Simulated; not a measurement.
# HgTe: the cost of one run

Program: an electronic-structure code, driven from Python. Level of theory: DFT LDA, plane waves, PAW. These are calculated values, not measurements.

## Step 1: The system

The structure is trigonal, space group P3_121 (No. 152). Conventional cell: a = 4.655 Å, b = 4.655 Å, c = 10.423 Å, α = 90.00°, β = 90.00°, γ = 120.00°. Hg (site symmetry 2) has 2 Te at 2.72 Å as nearest neighbours. Te (site symmetry 2) has 2 Hg at 2.72 Å as nearest neighbours.

No structure file is read: the coordinates are typed or built in the script.

## Step 2: The code

The input, run_ecut.py:

```python
"""Convergence of HgTe with the plane-wave cutoff."""

import dft as az
import matplotlib.pyplot as plt

params = {
    "mesh": (6, 6, 2),
    "occupations": "Fixed",
    "scf_tol": 1e-10,
}


def main() -> None:
    structure = (
        az.Lattice.from_parameters(4.65544, 4.65544, 10.42319, alpha=90, beta=90, gamma=120)
        .space_group(152)
        .atom("Hg", (0.31614, 0.31614, 0.0))
        .atom("Te", (0.48557, 0.48557, 0.5))
    )

    calculation = (
        structure.calculation()
        .functional(az.Functional.LDA)
        .kpoints(mesh=params["mesh"], center="gamma")
        .occupations(params["occupations"])
        .scf(tolerance=params["scf_tol"])
        .forces()
        .stress()
    )

    rows = []
    for value in [250, 300, 350, 400, 450]:
        data = calculation.basis(value).run().report
        rows.append((value, data["free_energy_ev"] / len(data["lattice"]["sites"]), data["n_iterations"], sum(data["stress_gpa"][i][i] for i in range(3)) / 3, max(abs(f) for row in data["forces_ev_ang"] for f in row), data["n_pw"]))

    print(" cutoff (eV)   F/atom (eV)    iterations       P (GPa)  max component (eV/A)   plane waves")
    for row in rows:
        print(f"{str(row[0]):>12s}  {row[1]:12.5f}  {row[2]:12d}  {row[3]:12.3f}  {row[4]:20.4f}  {row[5]:12d}")

    # the last row is the reference
    for row in rows[:-1]:
        shift = 1000 * (row[1] - rows[-1][1])
        print(f"{row[0]}: {shift:+.2f} meV/atom" + ("  (within 2 meV)" if abs(shift) < 2 else ""))
    plt.figure(figsize=(4.5, 3))
    plt.plot([str(row[0]) for row in rows], [1000 * (row[1] - rows[-1][1]) for row in rows], "o-")
    plt.xlabel("cutoff (eV)")
    plt.ylabel("F - F(last) (meV/atom)")
    plt.tight_layout()
    plt.savefig("ecut.png", dpi=100)


if __name__ == "__main__":
    main()
```

## Step 3: Launch

Run with:

```sh
python run_ecut.py
```

Q: Estimate wall time and peak memory on 1 thread of Arm Neoverse V2, shared host.

About 54 s, with a peak of 0.55 GiB.
